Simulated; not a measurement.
# BiH3: a trial structure relaxed, part 2 of 3

Where does BiH3 go from the start given, ReO3 type (Pm-3m, No. 221)?

DFT PBE, scalar-relativistic, plane waves, PAW.

## Step 4: Relaxing cell and atoms (candidate A)

Input file input.yaml:

```yaml
crystal:
  lattice:
    - [4.2315108357, 0.0, 0.0]
    - [0.0, 4.2315108357, 0.0]
    - [0.0, 0.0, 4.2315108357]
  atoms:
    - { symbol: Bi, position: [0.0, 0.0, 0.0] }
    - { symbol: H, position: [0.5, 0.0, 0.0] }
    - { symbol: H, position: [0.0, 0.5, 0.0] }
    - { symbol: H, position: [0.0, 0.0, 0.5] }
basis:
  ecutwfc: 420
kpoints:
  mp_grid: { grid: [12, 12, 12] }
hamiltonian:
  xc: pbe
scf:
  occupations: { method: gaussian, width: 0.1 }
output:
  forces: true
  stress: true
  eigenvalues: true
relax:
  adjacent_minimum: "off"
  f_tol: 0.01
  max_steps: 80
  cell: { stress_tol: 0.05 }
```

Launch:

```
> dft run input.yaml --threads 1 --pin off --max-ram 2560MiB --backend cpu --events-out ev --progress --plain --runs-dir out
```

The log of the run:

```text
Warning: RAYON_NUM_THREADS=1 ignored (pool sized by the plan → 1); use --threads N
Engine: dft, x86_64-unknown-linux-gnu
Pseudopotentials: kind: paw
Pseudopotential: Bi, paw, valence charge 15, recommended cutoff 420 eV (normal), Bi.paw
Pseudopotential: H, paw, valence charge 1, recommended cutoff 420 eV (normal), H.paw
Functional definition: PBE
  parameter kappa = 0.804
  parameter beta = 0.06672455060314922
  exchange = pbe_x(kappa = kappa, mu = beta*pi^2/3)
  correlation = pbe_c(beta = beta)
Crystal: 4 atoms, lattice volume = 75.768 Å³
Basis set: ecut = 420 eV, 1419 PW (Γ), exchange–correlation on 60×60×60 points (8 copies of the dense FFT grid, shifted against one another)
Bands: 13, of which v1, the nominal top of the filled ones, is band 9 counted from 1 (8 counted from 0)
Symmetry: 48 space group operations
Space group: Pm-3m (ITA 221), of the structure as read, at distance tolerance 4.2e-5 Å
k-points: 84 of 1728
Non-local potential: Bi, projectors of the file, l = 0: 2, l = 1: 2, l = 2: 2, l = 3: 2
Non-local potential: H, projectors of the file, l = 0: 2, l = 1: 1
PAW form: soft (Blöchl's): semilocal exchange-correlation on the pseudo side does not see the compensation charge
PAW one-centre angular grid: Bi, 590 points (default); XC on 64 Gauss nodes
PAW one-centre angular grid: H, 110 points (default); XC on 64 Gauss nodes
Initial density: superposition of atomic densities (neutral atoms: chi_scale 0, normalization atom), corrected by the library's trained network
Initial wavefunctions: pseudopotential atomic-orbital guess
Functional: x = pbe(κ = 0.804, μ = 0.2195149727645171), c = pbe(β = 0.06672455060314922)
SCF iter   1: F=—  HF=-12442.268536 eV  |F-HF|=—  |Δ(HF+E_count)|=         —  Δρ=1.64e-3  dr2=3.97e-3  ethr=1.77e-3  ⟨swp⟩=6.0  Hψ=6375  notcnv=0
preconditioner: auto → none  [metal: Δε(μ)=0.044 eV  Ē_g=9.572 eV  σ=0.100 eV  W_gap=0.24  n_scr=18 (ndim 8)  ℏωp=12.1 eV  f_vac=0.200  D(μ)=0.43/eV (n_scr^D=0)  sad-step TF]
SCF iter   2: F=—  HF=-12442.269074 eV  |F-HF|=—  |Δ(HF+E_count)|=   5.39e-4  Δρ=1.15e-3  dr2=2.36e-3  ethr=2.20e-5  ⟨swp⟩=1.7  Hψ=1886  notcnv=0
SCF iter   3: F=—  HF=-12442.271638 eV  |F-HF|=—  |Δ(HF+E_count)|=   2.56e-3  Δρ=4.32e-4  dr2=3.40e-4  ethr=1.31e-5  ⟨swp⟩=2.0  Hψ=1562  notcnv=0
SCF iter   4: F=—  HF=-12442.272237 eV  |F-HF|=—  |Δ(HF+E_count)|=   5.98e-4  Δρ=2.22e-4  dr2=4.84e-5  ethr=1.89e-6  ⟨swp⟩=2.1  Hψ=1972  notcnv=0
SCF iter   5: F=—  HF=-12442.272189 eV  |F-HF|=—  |Δ(HF+E_count)|=   4.81e-5  Δρ=3.98e-5  dr2=8.74e-7  ethr=2.69e-7  ⟨swp⟩=2.0  Hψ=1846  notcnv=0
SCF iter   6: F=—  HF=-12442.272192 eV  |F-HF|=—  |Δ(HF+E_count)|=   3.70e-6  Δρ=1.55e-5  dr2=1.56e-7  ethr=4.85e-9  ⟨swp⟩=2.2  Hψ=1875  notcnv=0
SCF iter   7: F=-12442.272192 eV  HF=-12442.272192 eV  |F-HF|=2.10e-9  |Δ(HF+E_count)|=   4.26e-8  Δρ=1.38e-6  dr2=1.02e-9  ethr=5.56e-10  ⟨swp⟩=6.6  Hψ=5454  notcnv=0
SCF 1 converged in 7 iterations: F = -12442.272192 eV  dr2 = 1.02e-9
relax step   1: F+E_penalty+E_count = -12442.27219222 eV  Δ(F+E_penalty+E_count) = +0.000e0 eV  max|allowed force component| = 4.319e-31 eV/Å  Δτ_max = 0.0000 Å  P = -0.576 GPa  Ω = 75.768 Å³  (7 SCF iters, dr2 threshold 1.00e-7 eV, accepted)
Crystal: 4 atoms, lattice volume = 73.661 Å³
Initial density: handed on by an earlier stage of this run
Initial wavefunctions: those handed on with the density
iter 1 solved again at ethr=1.17e-5 eV; its pass at ethr=3.10e-3 eV (dr2=2.11e-3 eV) is discarded
SCF iter   1: F=—  HF=-12442.275213 eV  |F-HF|=—  |Δ(HF+E_count)|=         —  Δρ=1.52e-3  dr2=2.05e-3  ethr=1.17e-5  ⟨swp⟩=1.9  Hψ=7706  notcnv=0
preconditioner: auto → none  [metal: Δε(μ)=0.052 eV  Ē_g=9.708 eV  σ=0.100 eV  W_gap=0.28  n_scr=18 (ndim 8)  ℏωp=12.2 eV  f_vac=0.204  D(μ)=0.42/eV (n_scr^D=0)]
SCF iter   2: F=—  HF=-12442.274725 eV  |F-HF|=—  |Δ(HF+E_count)|=   4.88e-4  Δρ=4.72e-4  dr2=2.63e-4  ethr=1.14e-5  ⟨swp⟩=1.1  Hψ=1103  notcnv=0
SCF iter   3: F=—  HF=-12442.274670 eV  |F-HF|=—  |Δ(HF+E_count)|=   5.43e-5  Δρ=5.62e-5  dr2=2.84e-6  ethr=1.46e-6  ⟨swp⟩=2.1  Hψ=1299  notcnv=0
SCF iter   4: F=-12442.274672 eV  HF=-12442.274672 eV  |F-HF|=5.72e-8  |Δ(HF+E_count)|=   1.38e-6  Δρ=2.17e-5  dr2=1.70e-7  ethr=2.22e-9  ⟨swp⟩=7.8  Hψ=6103  notcnv=0
SCF 2 converged in 4 iterations: F = -12442.274672 eV  dr2 = 1.70e-7
relax step   2: F+E_penalty+E_count = -12442.27467174 eV  Δ(F+E_penalty+E_count) = -2.480e-3 eV  max|allowed force component| = 5.340e-32 eV/Å  Δτ_max = 0.0000 Å  P = +0.415 GPa  Ω = 73.661 Å³  energy of the carried Pulay correction = +1.269e-3 eV  (4 SCF iters, dr2 threshold 4.00e-7 eV, accepted)
Crystal: 4 atoms, lattice volume = 74.529 Å³
iter 1 solved again at ethr=2.05e-6 eV; its pass at ethr=3.10e-3 eV (dr2=3.69e-4 eV) is discarded
SCF iter   1: F=—  HF=-12442.275362 eV  |F-HF|=—  |Δ(HF+E_count)|=         —  Δρ=6.53e-4  dr2=3.74e-4  ethr=2.05e-6  ⟨swp⟩=2.3  Hψ=7888  notcnv=0
preconditioner: auto → none  [metal: Δε(μ)=0.051 eV  Ē_g=9.651 eV  σ=0.100 eV  W_gap=0.28  n_scr=18 (ndim 8)  ℏωp=12.2 eV  f_vac=0.216  D(μ)=0.43/eV (n_scr^D=0)]
SCF iter   2: F=—  HF=-12442.275241 eV  |F-HF|=—  |Δ(HF+E_count)|=   1.21e-4  Δρ=1.92e-4  dr2=4.48e-5  ethr=2.05e-6  ⟨swp⟩=1.2  Hψ=1114  notcnv=0
SCF iter   3: F=—  HF=-12442.275229 eV  |F-HF|=—  |Δ(HF+E_count)|=   1.15e-5  Δρ=2.90e-5  dr2=8.73e-7  ethr=2.49e-7  ⟨swp⟩=1.9  Hψ=1302  notcnv=0
SCF iter   4: F=-12442.275229 eV  HF=-12442.275229 eV  |F-HF|=4.05e-9  |Δ(HF+E_count)|=   1.46e-8  Δρ=8.53e-6  dr2=3.08e-8  ethr=2.22e-9  ⟨swp⟩=6.8  Hψ=5727  notcnv=0
SCF 3 converged in 4 iterations: F = -12442.275229 eV  dr2 = 3.08e-8
relax step   3: F+E_penalty+E_count = -12442.27522947 eV  Δ(F+E_penalty+E_count) = -5.577e-4 eV  max|allowed force component| = 8.090e-32 eV/Å  Δτ_max = 0.0000 Å  P = -0.010 GPa  Ω = 74.529 Å³  energy of the carried Pulay correction = +7.420e-4 eV  (4 SCF iters, dr2 threshold 4.00e-7 eV, accepted)
Initial wavefunctions: pseudopotential atomic-orbital guess (no wavefunctions were taken with the density)
iter 1 solved again at ethr=2.22e-7 eV; its pass at ethr=3.10e-3 eV (dr2=3.99e-5 eV) is discarded
SCF iter   1: F=—  HF=-12442.274538 eV  |F-HF|=—  |Δ(HF+E_count)|=         —  Δρ=3.36e-5  dr2=9.87e-8  ethr=2.22e-7  ⟨swp⟩=3.6  Hψ=9618  notcnv=0
preconditioner: auto → none  [metal: Δε(μ)=0.051 eV  Ē_g=9.654 eV  σ=0.100 eV  W_gap=0.28  n_scr=18 (ndim 8)  ℏωp=12.2 eV  f_vac=0.211  D(μ)=0.43/eV (n_scr^D=0)]
SCF iter   2: F=—  HF=-12442.274523 eV  |F-HF|=—  |Δ(HF+E_count)|=   1.49e-5  Δρ=1.70e-5  dr2=2.34e-8  ethr=5.48e-10  ⟨swp⟩=2.4  Hψ=1881  notcnv=0
SCF iter   3: F=—  HF=-12442.274523 eV  |F-HF|=—  |Δ(HF+E_count)|=   2.14e-7  Δρ=1.02e-6  dr2=3.12e-10  ethr=1.30e-10  ⟨swp⟩=2.0  Hψ=1435  notcnv=0
SCF iter   4: F=-12442.274523 eV  HF=-12442.274523 eV  |F-HF|=3.64e-12  |Δ(HF+E_count)|=  5.35e-10  Δρ=2.18e-7  dr2=1.86e-11  ethr=1.00e-12  ⟨swp⟩=7.2  Hψ=5636  notcnv=0
SCF 4 converged in 4 iterations: F = -12442.274523 eV  dr2 = 1.86e-11
relax step   4: F+E_penalty+E_count = -12442.27452301 eV  Δ(F+E_penalty+E_count) = +7.065e-4 eV  max|allowed force component| = 1.310e-31 eV/Å  Δτ_max = 0.0000 Å  P = -0.014 GPa  Ω = 74.529 Å³  stress off target by 1.42e-2 GPa  SCF on the basis re-selected at this cell (its energy is not comparable with the rows above)  (4 SCF iters)
basis re-selected at this cell: Δ(F+E_penalty+E_count) = +7.065e-4 eV, ΔP = -0.004 GPa vs the last step (what re-selecting the basis moved, of the pressure what is left beyond the Pulay correction that the steps carried, after the strain that the cell walked since its last selection, with what the two solves' SCF thresholds leave and, on support functions, any second-order correction that the steps lacked; it is no measure of the basis error at this ecutwfc). This SCF's stress stands 1.42e-2 GPa from its target on what of the cell is left free (relax.cell.stress_tol is 5.00e-2 GPa) and its largest allowed force component is 1.31e-31 eV/Å (relax.f_tol is 1.00e-2 eV/Å): within both
SCF converged after 4 iterations
Free energy (F): -12442.274523 eV
Harris-Foulkes:  -12442.274523 eV  (|F-HF|=3.64e-12)
Internal energy: -12442.272386 eV  (E = F + TS)
E sigma→0 (E₀):  -12442.273454 eV
Entropy (-TS):   -0.002137 eV (-0.534 meV/atom)
Fermi energy:    3.432539 eV
--- Per-component energies (eV) ---
  E_band       = -215.241340
  E_kinetic    = 339.590841
  E_local      = -2101.447442  (includes V_loc(G=0)·N_el)
  E_nonlocal   = 565.554013
  E_hartree    = 723.180532
  E_xc         = -176.803551
  E_vxc        = -177.029622  (∫ρ·V_xc dr)
  E_paw        = -10664.835286  (= ΣΔE_a)
  E_vpaw       = -288.266464  (= ΣTr[D̂ρ^β])
  E_aug_tail   = -0.003858  (compensation charges beyond the density's cutoff)
  E_ewald      = -1127.507635
  E_smearing   = -0.002137  (= −TS)
  E_closure    = 0.000000  (closes the sum)
  Σ components = -12442.274523   (vs F -12442.274523, Δ=0.00e0)
--- Forces (eV/Å), atoms counted from 1 ---
  atom   1  Bi     0.00000000     0.00000000    -0.00000000
  atom   2  H     -0.00000000    -0.00000000     0.00000000
  atom   3  H     -0.00000000    -0.00000000    -0.00000000
  atom   4  H      0.00000000    -0.00000000     0.00000000
  max |Σ_I F_I| component: 4.37e-32 eV/Å
--- Stress (GPa, compression-positive) ---
       -0.014198       0.000000      -0.000000
        0.000000      -0.014198       0.000000
       -0.000000       0.000000      -0.014198
  P = ⅓ Tr σ = -0.0142 GPa (-0.142 kbar)
--- Band table (eV; the first three rows and the last of 84) ---
  k-point 0: bands = ["-19.7831", "-19.7831", "-19.7112", "-19.7112", "-19.7112", "-8.9648", "1.4711", "1.4711", "3.3590", "3.3590", "3.3590", "4.4847", "10.6129"]
  k-point 1: bands = ["-19.7831", "-19.7801", "-19.7116", "-19.7116", "-19.7112", "-8.9321", "0.9366", "1.4801", "3.3869", "3.3869", "3.3899", "5.1320", "10.4082"]
  k-point 2: bands = ["-19.7830", "-19.7718", "-19.7126", "-19.7126", "-19.7111", "-8.8389", "-0.0458", "1.5052", "3.4653", "3.4653", "3.4742", "6.4328", "9.9440"]
  k-point 83: bands = ["-19.7222", "-19.7222", "-19.7222", "-19.7130", "-19.7130", "-6.9817", "-1.9628", "-1.9628", "-1.9628", "7.4082", "7.4082", "7.4082", "9.8423"]
--- Relaxed structure (3 steps of the walk, 3 accepted, 1 SCFs on fresh bases) ---
  F+E_penalty+E_count = -12442.27452301 eV   max|allowed force component| = 1.310e-31 eV/Å   (the final SCF, on the basis selected at the relaxed cell)
  cell:  # Å, volume = 74.5295 Å³
    - [4.2083260797437125, 2.8888949165808534e-34, 1.925929944387236e-34]
    - [-2.2469182684517753e-34, 4.2083260797437125, -3.209883240645393e-35]
    - [1.925929944387236e-34, 3.209883240645393e-35, 4.2083260797437125]
  atoms:
    - { symbol: Bi, position: [-1.5037934366378254e-47, -2.80234804010549e-48, -2.694970316555243e-49] }
    - { symbol: H, position: [0.5, -2.1916670622756004e-49, 1.6303864731562393e-49] }
    - { symbol: H, position: [4.810976478165952e-49, 0.5, 5.926855744629444e-49] }
    - { symbol: H, position: [-1.6704779438076223e-48, 7.113563275910379e-48, 0.5] }
```

Wall time 18 s (1 thread of Intel Xeon Platinum 8488C (Sapphire Rapids), shared host); peak memory 0.43 GiB.

Relaxation path:

```
step  E - E(step 1) (eV/cell)  largest force component (eV/Å)  pressure (GPa)  volume (Å³)
   1                   0.0000                          0.0000           -0.58        75.77
   2                  -0.0025                          0.0000            0.42        73.66
   3                  -0.0030                          0.0000           -0.01        74.53
   4                  -0.0023                          0.0000           -0.01        74.53
```

Step 1 is the start. Step 4 repeats the geometry before it on a plane-wave basis chosen anew for that cell, so its energy need not be comparable with the rows above.

|  | before | after | change |
| --- | --- | --- | --- |
| a (Å) | 4.232 | 4.208 | -0.5 % |
| b (Å) | 4.232 | 4.208 | -0.5 % |
| c (Å) | 4.232 | 4.208 | -0.5 % |
| volume (Å³/atom) | 18.94 | 18.63 | -1.6 % |
| shortest distance (Å) | 2.116 | 2.104 | -0.5 % |
| space group (0.01 Å) | Pm-3m | Pm-3m | same |

The run keeps the 48 symmetry operations of the start, so it could not have lowered the symmetry.

## Step 5: Reference for the rattle test (candidate A)

Input file input.yaml:

```yaml
crystal:
  lattice:
    - [0.0, 4.2083260797, 0.0]
    - [0.0, 0.0, 4.2083260797]
    - [8.4166521595, 0.0, 0.0]
  atoms:
    - { symbol: Bi, position: [0.0, 0.0, 0.5] }
    - { symbol: Bi, position: [0.0, 0.0, 0.0] }
    - { symbol: H, position: [0.0, 0.0, 0.25] }
    - { symbol: H, position: [0.0, 0.0, 0.75] }
    - { symbol: H, position: [0.5, 0.0, 0.0] }
    - { symbol: H, position: [0.5, 0.0, 0.5] }
    - { symbol: H, position: [0.0, 0.5, 0.5] }
    - { symbol: H, position: [0.0, 0.5, 0.0] }
basis:
  ecutwfc: 420
kpoints:
  mp_grid: { grid: [6, 6, 4] }
hamiltonian:
  xc: pbe
scf:
  occupations: { method: gaussian, width: 0.1 }
output:
  forces: true
  stress: true
  eigenvalues: true
```

Launch:

```
> dft run input.yaml --threads 1 --pin off --max-ram 2560MiB --backend cpu --events-out ev --progress --plain --runs-dir out
```

The log of the run, shortened:

```text
[...]
SCF converged after 6 iterations
Free energy (F): -24884.298735 eV
[...]
E sigma→0 (E₀):  -24884.293306 eV
Entropy (-TS):   -0.010857 eV (-1.357 meV/atom)
Fermi energy:    3.475944 eV
[...]
--- Forces (eV/Å), atoms counted from 1 ---
  atom   1  Bi     0.00000000    -0.00000000    -0.00000000
  atom   2  Bi     0.00000000     0.00000000    -0.00000000
  atom   3  H      0.00000000     0.00000000     0.00000000
[...]
  atom   6  H     -0.00000000    -0.00000000     0.00000000
  atom   7  H     -0.00000000    -0.00000000     0.00000000
  atom   8  H      0.00000000     0.00000000     0.00000000
[...]
--- Stress (GPa, compression-positive) ---
        0.007039      -0.000000       0.000000
       -0.000000       0.308475       0.000000
        0.000000      -0.000000       0.308475
  P = ⅓ Tr σ = 0.2080 GPa (2.080 kbar)
--- Band table (eV; the first three rows and the last of 30) ---
[... band rows left out ...]
[...]
```

Run time: 7.8 s. Hardware: 1 thread of Intel Xeon Platinum 8488C (Sapphire Rapids), shared host; peak memory 0.44 GiB.

The cell is 2 times the relaxed one, so that distortions of longer period can show.

[end of part 2 of 3]
